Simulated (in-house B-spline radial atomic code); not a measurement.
# Pt⁶²⁺: excited configurations in jj coupling

Wanted: excitation energies of Pt⁶²⁺ as differences of total energies (ΔSCF).

Program: in-house B-spline radial atomic code version 1. Level of theory: Dirac-Hartree-Fock, average of configuration, Fermi nucleus, basis-set limit. These are calculated values, not measurements, unless marked.

## (1) What is computed

* element: platinum (Z = 78)
* charge: +62
* electrons: 16
* configuration: 1s2 2s2 2p6 3s2 3p-2 3p+2
* Hamiltonian: Dirac-Coulomb
* nucleus: Fermi, rms radius 5.427 fm

In configurations, a minus sign after the shell means j = l − 1/2 and a plus sign j = l + 1/2; the count of electrons follows.

Settings of the run:

```ini
Z = 78
electrons = 16.0
configuration = 1s2 2s2 2p6 3s2 3p-2 3p+2
hamiltonian = dirac
method = hf
spin_polarised = False
nucleus = fermi
rms_radius = 5.427
mass_number = 195
atomic_mass = 194.964794325
speed_of_light = 137.035999084
```

From the earlier run of the reference: total energy -14107.590331 hartree. Levels, eight at most:

```csv
orbital,occupation,energy (eV),<r> (bohr)
1s1/2,2,-83909.9,0.01714
2s1/2,2,-18808.3,0.07085
2p1/2,2,-18250.7,0.05839
2p3/2,4,-16472.4,0.06656
3s1/2,2,-7461.32,0.1734
3p1/2,2,-7251.63,0.1629
3p3/2,2,-6791.55,0.1750
```

## (2) Configuration 1s2 2s2 2p-1 2p+4 3s2 3p-2 3p+2 4s1

Changes to the settings of step 1:

```diff
@@ -2,3 +2,3 @@
 electrons = 16.0
-configuration = 1s2 2s2 2p6 3s2 3p-2 3p+2
+configuration = 1s2 2s2 2p-1 2p+4 3s2 3p-2 3p+2 4s1
 hamiltonian = dirac
```

Main fields of the result record, rounded:

```text
{
  "status": "converged",
  "iterations": 7,
  "energy [hartree]": {"total": -13583.1306131, "kinetic": 15971.9475755, "nuclear": -30651.5902064, "coulomb": 1248.14237541, "exact_exchange": -151.630357579},
  "breit [hartree]": {"gaunt": 17.3339, "retardation": -1.620889, "frequency_dependence": -0.3858129},
  "qed [hartree]": {"self_energy": 17.13171, "uehling": -3.434937, "wichmann_kroll": 0.1471653},
  "recoil [hartree]": 0.02867873,
  "total_with_corrections [hartree]": -13553.9308032,
  "orbitals [hartree, bohr; first row names the columns]": [
    ["name", "occ", "eps", "<r>"],
    ["1s1/2", 2.0, -3099.4156, 0.017132],
    ["2s1/2", 2.0, -699.58433, 0.070537],
    ["2p1/2", 1.0, -681.83714, 0.058296],
    ["2p3/2", 4.0, -614.88658, 0.066138],
    ["3s1/2", 2.0, -277.63409, 0.17204],
    ["3p1/2", 2.0, -269.99076, 0.1613],
    ["3p3/2", 2.0, -253.04297, 0.17337],
    ["4s1/2", 1.0, -145.89955, 0.32407]
  ],
  "sum_r [bohr^k]": {"-1": 393.011, "1": 1.835686, "2": 0.3544489},
  "energy_minus_base [hartree]": 524.459718,
  "energy_minus_base_with_corrections [hartree]": 522.766595
}
```

Run time: 0.23 s. Hardware: 1 thread, shared host.

energy_minus_base is the energy less that of the reference run.

## (3) Configuration 1s2 2s2 2p6 3s1 3p+4 6g+1

Changes to the settings of step 2:

```diff
@@ -2,3 +2,3 @@
 electrons = 16.0
-configuration = 1s2 2s2 2p-1 2p+4 3s2 3p-2 3p+2 4s1
+configuration = 1s2 2s2 2p6 3s1 3p+4 6g+1
 hamiltonian = dirac
```

Results of the run:

```text
{
  "status": "converged",
  "iterations": 7,
  "energy [hartree]": {"total": -13854.4686506, "kinetic": 16252.3211339, "nuclear": -31246.6395982, "coulomb": 1306.27739251, "exact_exchange": -166.427578869},
  "breit [hartree]": {"gaunt": 18.63711, "retardation": -1.766585, "frequency_dependence": -0.4425431},
  "qed [hartree]": {"self_energy": 16.80749, "uehling": -3.363386, "wichmann_kroll": 0.1443048},
  "recoil [hartree]": 0.0282162,
  "total_with_corrections [hartree]": -13824.4240453,
  "orbitals [hartree, bohr; first row names the columns]": [
    ["name", "occ", "eps", "<r>"],
    ["1s1/2", 2.0, -3090.9553, 0.017142],
    ["2s1/2", 2.0, -696.4456, 0.070816],
    ["2p1/2", 2.0, -675.7299, 0.05841],
    ["2p3/2", 4.0, -611.1701, 0.066385],
    ["3s1/2", 1.0, -277.95358, 0.17266],
    ["3p3/2", 4.0, -252.58048, 0.17426],
    ["6g9/2", 1.0, -55.401421, 0.69273]
  ],
  "sum_r [bohr^k]": {"-1": 400.6389, "1": 2.120689, "2": 0.7578036},
  "energy_minus_base [hartree]": 253.121681,
  "energy_minus_base_with_corrections [hartree]": 252.273353
}
```

Run time: 0.28 s. Hardware: 1 thread, shared host.

## (4) Configuration 1s2 2s2 2p6 3s2 3p+3 6s1

Changes to the settings of step 3:

```diff
@@ -2,3 +2,3 @@
 electrons = 16.0
-configuration = 1s2 2s2 2p6 3s1 3p+4 6g+1
+configuration = 1s2 2s2 2p6 3s2 3p+3 6s1
 hamiltonian = dirac
```

Results of the run:

```text
{
  "status": "converged",
  "iterations": 7,
  "energy [hartree]": {"total": -13885.1046947, "kinetic": 16335.6315165, "nuclear": -31358.7965872, "coulomb": 1305.67921635, "exact_exchange": -167.618840377},
  "breit [hartree]": {"gaunt": 18.62877, "retardation": -1.741853, "frequency_dependence": -0.4154572},
  "qed [hartree]": {"self_energy": 17.07869, "uehling": -3.422649, "wichmann_kroll": 0.1467468},
  "recoil [hartree]": 0.02862569,
  "total_with_corrections [hartree]": -13854.8018191,
  "orbitals [hartree, bohr; first row names the columns]": [
    ["name", "occ", "eps", "<r>"],
    ["1s1/2", 2.0, -3090.9004, 0.017141],
    ["2s1/2", 2.0, -696.7142, 0.070755],
    ["2p1/2", 2.0, -675.84545, 0.058408],
    ["2p3/2", 4.0, -611.13633, 0.066453],
    ["3s1/2", 2.0, -277.52784, 0.17277],
    ["3p3/2", 3.0, -253.09355, 0.17417],
    ["6s1/2", 1.0, -61.242557, 0.7711]
  ],
  "sum_r [bohr^k]": {"-1": 402.0776, "1": 2.197563, "2": 0.8812203},
  "energy_minus_base [hartree]": 222.485637,
  "energy_minus_base_with_corrections [hartree]": 221.89558
}
```

Run time: 0.3 s. Hardware: 1 thread, shared host.

Radial density 4πr²n(r) and radial functions P(r) = rR(r):

```csv
r (bohr),4πr²n,3p3/2,6s1/2
0.00151,18.19,0.0162,0.1673
0.00224,31.07,0.0335,0.2160
0.00332,50.12,0.0683,0.2685
0.00493,74.66,0.1367,0.3146
0.00731,98.66,0.2644,0.3323
0.0108,110.8,0.4854,0.2868
0.0161,103.5,0.8395,0.1325
0.0238,93.25,1.2815,-0.1362
0.0354,110.5,1.6225,-0.4294
0.0524,128.6,1.3934,-0.4628
0.0778,83.88,0.1206,0.0338
0.115,40.13,-1.7821,0.6459
0.171,38.12,-2.6570,0.1479
0.254,13.08,-1.5884,-0.8415
0.376,0.7812,-0.3506,0.4810
0.558,0.1998,-0.0192,0.4434
0.827,2.297,-0.0002,-1.5156
1.23,0.1881,0.0000,-0.4336
1.82,9.022e-05,0.0000,-0.0095
2.70,1.621e-09,0.0000,0.0000
```

On the record's full grid the radial density has clear maxima near r = 0.011, 0.052, 0.46, 0.83 bohr.

## (5) Configuration 1s2 2s2 2p6 3s1 3p-2 3p+2 5g+1

Changes to the settings of step 4:

```diff
@@ -2,3 +2,3 @@
 electrons = 16.0
-configuration = 1s2 2s2 2p6 3s2 3p+3 6s1
+configuration = 1s2 2s2 2p6 3s1 3p-2 3p+2 5g+1
 hamiltonian = dirac
```

Results of the run:

```text
{
  "status": "converged",
  "iterations": 7,
  "energy [hartree]": {"total": -13913.1068852, "kinetic": 16396.708206, "nuclear": -31472.1048693, "coulomb": 1326.1213648, "exact_exchange": -163.831586746},
  "breit [hartree]": {"gaunt": 18.96411, "retardation": -1.764071, "frequency_dependence": -0.3869958},
  "qed [hartree]": {"self_energy": 16.78397, "uehling": -3.374563, "wichmann_kroll": 0.1448507},
  "recoil [hartree]": 0.02797964,
  "total_with_corrections [hartree]": -13882.7116071,
  "orbitals [hartree, bohr; first row names the columns]": [
    ["name", "occ", "eps", "<r>"],
    ["1s1/2", 2.0, -3088.5717, 0.017144],
    ["2s1/2", 2.0, -694.87755, 0.070851],
    ["2p1/2", 2.0, -674.78366, 0.058339],
    ["2p3/2", 4.0, -609.292, 0.066492],
    ["3s1/2", 1.0, -276.82071, 0.17275],
    ["3p1/2", 2.0, -268.707, 0.16226],
    ["3p3/2", 2.0, -251.63138, 0.17435],
    ["5g9/2", 1.0, -79.685767, 0.43311]
  ],
  "sum_r [bohr^k]": {"-1": 403.5296, "1": 1.837708, "2": 0.4132575},
  "energy_minus_base [hartree]": 194.483446,
  "energy_minus_base_with_corrections [hartree]": 193.985792
}
```

Wall time 0.28 s (1 thread, shared host).

## (6) 1s2 2s2 2p6 3s1 3p-1 3p+3 7f-1

Changes to the settings of step 5:

```diff
@@ -2,3 +2,3 @@
 electrons = 16.0
-configuration = 1s2 2s2 2p6 3s1 3p-2 3p+2 5g+1
+configuration = 1s2 2s2 2p6 3s1 3p-1 3p+3 7f-1
 hamiltonian = dirac
```

Results of the run:

```text
{
  "status": "converged",
  "iterations": 7,
  "energy [hartree]": {"total": -13857.5710241, "kinetic": 16298.634216, "nuclear": -31294.3444598, "coulomb": 1299.80361766, "exact_exchange": -161.664398038},
  "breit [hartree]": {"gaunt": 18.78905, "retardation": -1.765585, "frequency_dependence": -0.414692},
  "qed [hartree]": {"self_energy": 16.79546, "uehling": -3.368968, "wichmann_kroll": 0.1445775},
  "recoil [hartree]": 0.02802401,
  "total_with_corrections [hartree]": -13827.3631556,
  "orbitals [hartree, bohr; first row names the columns]": [
    ["name", "occ", "eps", "<r>"],
    ["1s1/2", 2.0, -3090.597, 0.017143],
    ["2s1/2", 2.0, -696.50048, 0.070835],
    ["2p1/2", 2.0, -676.09457, 0.058402],
    ["2p3/2", 4.0, -611.06843, 0.066469],
    ["3s1/2", 1.0, -278.26322, 0.1727],
    ["3p1/2", 1.0, -270.4366, 0.1621],
    ["3p3/2", 3.0, -252.97765, 0.17427],
    ["7f5/2", 1.0, -41.141104, 1.0518]
  ],
  "sum_r [bohr^k]": {"-1": 401.2505, "1": 2.468083, "2": 1.463822},
  "energy_minus_base [hartree]": 250.019307,
  "energy_minus_base_with_corrections [hartree]": 249.334243
}
```

Wall time 0.32 s (1 thread, shared host).

## (7) Run with 1s2 2s2 2p6 3s2 3p+4

Changes to the settings of step 6:

```diff
@@ -2,3 +2,3 @@
 electrons = 16.0
-configuration = 1s2 2s2 2p6 3s1 3p-1 3p+3 7f-1
+configuration = 1s2 2s2 2p6 3s2 3p+4
 hamiltonian = dirac
```

Results of the run:

```text
{
  "status": "converged",
  "iterations": 7,
  "energy [hartree]": {"total": -14073.5988863, "kinetic": 16527.2377142, "nuclear": -31804.2688533, "coulomb": 1378.87567665, "exact_exchange": -175.44342377},
  "breit [hartree]": {"gaunt": 18.95057, "retardation": -1.802113, "frequency_dependence": -0.4379341},
  "qed [hartree]": {"self_energy": 17.07914, "uehling": -3.415528, "wichmann_kroll": 0.1464658},
  "recoil [hartree]": 0.02874306,
  "total_with_corrections [hartree]": -14043.0495343,
  "orbitals [hartree, bohr; first row names the columns]": [
    ["name", "occ", "eps", "<r>"],
    ["1s1/2", 2.0, -3085.2321, 0.017142],
    ["2s1/2", 2.0, -691.9838, 0.070815],
    ["2p1/2", 2.0, -670.87334, 0.058464],
    ["2p3/2", 4.0, -606.45061, 0.066454],
    ["3s1/2", 2.0, -274.56054, 0.17334],
    ["3p3/2", 4.0, -249.76614, 0.17497]
  ],
  "sum_r [bohr^k]": {"-1": 407.7887, "1": 1.605236, "2": 0.2530784},
  "energy_minus_base [hartree]": 33.9914451,
  "energy_minus_base_with_corrections [hartree]": 33.6478643
}
```

It took 0.16 s on 1 thread, shared host.

## (8) Configuration 1s2 2s2 2p6 3s2 3p-1 3p+3

Changes to the settings of step 7:

```diff
@@ -2,3 +2,3 @@
 electrons = 16.0
-configuration = 1s2 2s2 2p6 3s2 3p+4
+configuration = 1s2 2s2 2p6 3s2 3p-1 3p+3
 hamiltonian = dirac
```

Results of the run:

```text
{
  "status": "converged",
  "iterations": 7,
  "energy [hartree]": {"total": -14090.7796525, "kinetic": 16586.8916373, "nuclear": -31886.5206654, "coulomb": 1379.53904862, "exact_exchange": -170.689673079},
  "breit [hartree]": {"gaunt": 19.09687, "retardation": -1.800683, "frequency_dependence": -0.4104744},
  "qed [hartree]": {"self_energy": 17.06761, "uehling": -3.421064, "wichmann_kroll": 0.1467362},
  "recoil [hartree]": 0.02859839,
  "total_with_corrections [hartree]": -14060.0720611,
  "orbitals [hartree, bohr; first row names the columns]": [
    ["name", "occ", "eps", "<r>"],
    ["1s1/2", 2.0, -3084.4291, 0.017144],
    ["2s1/2", 2.0, -691.58624, 0.070832],
    ["2p1/2", 2.0, -670.78434, 0.058455],
    ["2p3/2", 4.0, -605.8986, 0.066537],
    ["3s1/2", 2.0, -274.37873, 0.17338],
    ["3p1/2", 1.0, -266.95389, 0.16276],
    ["3p3/2", 3.0, -249.67503, 0.17498]
  ],
  "sum_r [bohr^k]": {"-1": 408.8432, "1": 1.593477, "2": 0.2486308},
  "energy_minus_base [hartree]": 16.8106789,
  "energy_minus_base_with_corrections [hartree]": 16.6253375
}
```

Wall time 0.19 s (1 thread, shared host).

## (9) All configurations in order

| net move | configuration | energy above the reference (eV) | with Breit, QED, recoil (eV) | largest <r> (bohr) |
| --- | --- | --- | --- | --- |
| 3p1/2 → 3p3/2 | 1s2 2s2 2p6 3s2 3p-1 3p+3 | 457.44 | 452.40 | 0.175 |
| 2×3p1/2 → 2×3p3/2 | 1s2 2s2 2p6 3s2 3p+4 | 924.95 | 915.61 | 0.175 |
| 3s → 5g9/2 | 1s2 2s2 2p6 3s1 3p-2 3p+2 5g+1 | 5292.16 | 5278.62 | 0.433 |
| 2×3p1/2 → 3p3/2, 6s | 1s2 2s2 2p6 3s2 3p+3 6s1 | 6054.14 | 6038.09 | 0.771 |
| 3p1/2, 3s → 3p3/2, 7f5/2 | 1s2 2s2 2p6 3s1 3p-1 3p+3 7f-1 | 6803.37 | 6784.73 | 1.05 |
| 2×3p1/2, 3s → 2×3p3/2, 6g9/2 | 1s2 2s2 2p6 3s1 3p+4 6g+1 | 6887.79 | 6864.71 | 0.693 |
| 2p1/2 → 4s | 1s2 2s2 2p-1 2p+4 3s2 3p-2 3p+2 4s1 | 14271.3 | 14225.2 | 0.324 |

The energies run from 457.44 eV (3p1/2 → 3p3/2) to 14271.3 eV (2p1/2 → 4s). 1 of them lies more than 2 % above the ionisation threshold that Koopmans' theorem gives (6791.55 eV), where such states can decay by emitting an electron. These are averages over configurations, without correlation, not spectroscopic levels.
